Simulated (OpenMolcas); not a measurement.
# Cm³⁺ with 2 ligands (iodide): CASSCF levels and susceptibility, part 2 of 2

Aim: the ligand-field states of Cm³⁺ in this surrounding, its lowest levels with spin-orbit coupling and its magnetic susceptibility.

OpenMolcas 26.06; ANO-RCC-VTZP, DKH2, active space 7 electrons in 7 orbitals (5f), orbitals: highest spin of each parity. Surroundings: 2 ligands (iodide) in linear coordination (D∞h) at 3.03 Å. Ligand basis ANO-RCC-VDZP.

### 6 State interaction with spin-orbit coupling

File a.inp:

```
&RASSI
NrOfJobIphs=2 1 21
1
1 2 3 4 5 6 7 8 9 10 11 12 13 14 15 16 17 18 19 20 21
IphNames
JOB001
JOB002
EJob
SpinOrbit
DIPRint=1.0
SOCoupling=1000.0
Subsets=2
Property=9
'ANGMOM' 1 'ANGMOM' 2 'ANGMOM' 3 'MLTPL  1' 1 'MLTPL  1' 2 'MLTPL  1' 3
'AMFI' 1 'AMFI' 2 'AMFI' 3
SOProperty=3
'ANGMOM' 1 'ANGMOM' 2 'ANGMOM' 3
```

The log of the run:

```text
SPIN-FREE ENERGIES:
  (Shifted by EMIN (a.u.) =     -45412.8794339502)

 SF State       Relative EMIN(au)   Rel lowest level(eV)    D:o, cm**(-1)      Abs_M

     1             0.0000000000        0.0000000000              0.0000         0.0
     2             0.1382988415        3.7633031938          30353.0873         0.0
     3             0.1386202622        3.7720494955          30423.6309         1.0
     4             0.1386202622        3.7720494955          30423.6309         1.0
     5             0.1451307352        3.9492084930          31852.5146         5.0
     6             0.1451307352        3.9492084930          31852.5146         5.0
     7             0.1452944292        3.9536628332          31888.4413         6.0
     8             0.1452944292        3.9536628332          31888.4413         6.0
     9             0.1455445197        3.9604681427          31943.3298         4.0
    10             0.1455445197        3.9604681427          31943.3298         4.0
    11             0.1462787182        3.9804467006          32104.4678         3.0
    12             0.1462787182        3.9804467006          32104.4678         3.0
    13             0.1471626221        4.0044989522          32298.4622         2.0
    14             0.1471626221        4.0044989522          32298.4622         2.0
    15             0.1480567515        4.0288294523          32494.7010         1.0
    16             0.1480567515        4.0288294523          32494.7010         1.0
    17             0.1482466052        4.0339956339          32536.3690         0.0
    18             0.1610577697        4.3826051794          35348.0946         0.0
    19             0.1634325213        4.4472254611          35869.2924         1.0
    20             0.1634325213        4.4472254611          35869.2924         1.0
    21             0.1658300342        4.5124651127          36395.4856         2.0
    22             0.1658300342        4.5124651127          36395.4856         2.0
     Dipole printing threshold changed to   1.00000000E+00
Eigenvalues of complex Hamiltonian:
   -----------------------------------
  (Shifted by EMIN (a.u.) =     -45412.8794339502)

 SO State       Relative EMIN(au)   Rel lowest level(eV)    D:o, cm**(-1)      Omega

     1            -0.0183167990        0.0000000000              0.0000         3.5
     2            -0.0183167990        0.0000000000              0.0000         3.5
     3            -0.0182057488        0.0030218291             24.3727         2.5
     4            -0.0182057488        0.0030218291             24.3727         2.5
     5            -0.0181339801        0.0049747547             40.1241         1.5
     6            -0.0181339801        0.0049747547             40.1241         1.5
     7            -0.0180989049        0.0059292018             47.8222         0.5
     8            -0.0180989049        0.0059292018             47.8222         0.5
     9             0.1176100558        3.6987581468          29832.4963         2.5
    10             0.1176100558        3.6987581468          29832.4963         2.5
    11             0.1200393918        3.7648637475          30365.6740         1.5
    12             0.1200393918        3.7648637475          30365.6740         1.5
    13             0.1231027130        3.8482209635          31037.9953         0.5
    14             0.1231027130        3.8482209635          31037.9953         0.5
    15             0.1273070645        3.9626271969          31960.7438         0.5
    16             0.1273070645        3.9626271969          31960.7438         0.5
    17             0.1274082200        3.9653797789          31982.9448         3.5
    18             0.1274082200        3.9653797789          31982.9448         3.5
    19             0.1299633931        4.0349095789          32543.7405         1.5
    20             0.1299633931        4.0349095789          32543.7405         1.5
    21             0.1321874619        4.0954295761          33031.8672         2.5
    22             0.1321874619        4.0954295761          33031.8672         2.5
    23             0.1364161622        4.2104983716          33959.9596         1.5
    24             0.1364161622        4.2104983716          33959.9596         1.5
    25             0.1384498199        4.2658370172          34406.2959         0.5
    26             0.1384498199        4.2658370172          34406.2959         0.5
    27             0.1431437976        4.3935666583          35436.5049         6.5
    28             0.1431437976        4.3935666583          35436.5049         6.5
    29             0.1432423549        4.3962485379          35458.1357         5.5
    30             0.1432423549        4.3962485379          35458.1357         5.5
    31             0.1436551340        4.4074808295          35548.7303         4.5
    32             0.1436551340        4.4074808295          35548.7303         4.5
    33             0.1437103972        4.4089846177          35560.8592         7.5
    34             0.1437103972        4.4089846177          35560.8592         7.5
    35             0.1441778182        4.4217037910          35663.4462         5.5
    36             0.1441778182        4.4217037910          35663.4462         5.5
    37             0.1442528252        4.4237448369          35679.9083         3.5
    38             0.1442528252        4.4237448369          35679.9083         3.5
    39             0.1444379965        4.4287836036          35720.5487         6.5
    40             0.1444379965        4.4287836036          35720.5487         6.5
    41             0.1446293196        4.4339897705          35762.5393         4.5
Weights of the five most important spin-orbit-free states for each spin-orbit state.

 SO State  Total energy (au)           Spin-free states, spin, and weights
 -------------------------------------------------------------------------------------------------------
    1        -0.018317       1 3.5  0.8894    4 2.5  0.0538    3 2.5  0.0538   22 2.5  0.0006   21 2.5  0.0006
    2        -0.018317       1 3.5  0.8894    4 2.5  0.0538    3 2.5  0.0538   21 2.5  0.0006   22 2.5  0.0006
    3        -0.018206       1 3.5  0.8912    4 2.5  0.0365    3 2.5  0.0365    2 2.5  0.0303   18 2.5  0.0013
    4        -0.018206       1 3.5  0.8912    4 2.5  0.0365    3 2.5  0.0365    2 2.5  0.0303   18 2.5  0.0013
    5        -0.018134       1 3.5  0.8923    2 2.5  0.0506    4 2.5  0.0250    3 2.5  0.0250   19 2.5  0.0024
    6        -0.018134       1 3.5  0.8923    2 2.5  0.0506    4 2.5  0.0250    3 2.5  0.0250   19 2.5  0.0024
    7        -0.018099       1 3.5  0.8929    2 2.5  0.0607    3 2.5  0.0193    4 2.5  0.0193   20 2.5  0.0034
    8        -0.018099       1 3.5  0.8929    2 2.5  0.0607    3 2.5  0.0193    4 2.5  0.0193   20 2.5  0.0034
    9         0.117610       2 2.5  0.4279    3 2.5  0.1591    4 2.5  0.1591   18 2.5  0.0840   20 2.5  0.0480
   10         0.117610       2 2.5  0.4279    3 2.5  0.1591    4 2.5  0.1591   18 2.5  0.0840   20 2.5  0.0480
   11         0.120039       2 2.5  0.2909    3 2.5  0.2342    4 2.5  0.2342   22 2.5  0.0602   21 2.5  0.0602
   12         0.120039       2 2.5  0.2909    3 2.5  0.2342    4 2.5  0.2342   22 2.5  0.0602   21 2.5  0.0602
```

Time for these steps: 2 min (1 thread of Arm Neoverse V2, shared host).

States without spin-orbit coupling:

```csv
state,degeneracy,E (cm-1)
8Sigma,1,0
```

With spin-orbit coupling:

```tsv
E (cm-1)	Degeneracy	2S+1	g
0.0	2	8	0.00 0.00 13.79
24.4	2	8	0.00 0.00 9.85
40.1	2	8	0.00 0.00 5.91
47.8	2	8	1.97 7.88 7.88
```

The table of states holds 1 of 13 computed; the rest, higher up, is left out. Principal g values are given for doublets only; a zero marks a field direction without first-order Zeeman splitting.

Powder χT (cm³ K/mol): 6.14 at 2 K, 6.43 at 5 K, 6.84 at 10 K, 7.28 at 20 K, 7.58 at 50 K, 7.63 at 100 K, 7.64 at 150 K, 7.64 at 200 K, 7.65 at 250 K, 7.65 at 300 K.

The orbitals of the open shell are 99 to 100 % metal; the Mulliken charge of the metal is +1.44 e.

Stevens parameters of the J = 7/2 multiplet, 48 cm⁻¹ wide (cm⁻¹): B20 = -1.330e+00, B40 = -3.689e-04, B60 = 8.553e-07.

### 7 Results

This closing draws on all 2 parts.

| quantity | value |
| --- | --- |
| method | CASSCF |
| spin-free ground state | 8Sigma, 1-fold in its orbital part |
| lowest level | 2-fold, g = 0.00, 0.00, 13.79 |
| next level | 24.4 cm⁻¹ |
| χT at 300 K | 7.65 cm³ K/mol |
| effective moment at 300 K | 7.82 μB |

The spin-free ground state (8Sigma) is 1-fold and keeps the highest spin of the shell. The sextets, quartets rest on orbitals optimised for another spin in at least one step, which raises them against the optimised states. Not all states of the active space went into the spin-orbit step. Terms of lower spin are left out of the spin-orbit mixing, so the small splitting that they give the half-filled shell's ground term is missing or unsound. High states of lower spin are left out of the spin-orbit mixing, so the order of close 5f levels may be wrong. The bonds are covalent and no ligand orbital is active, so the numbers are rough.
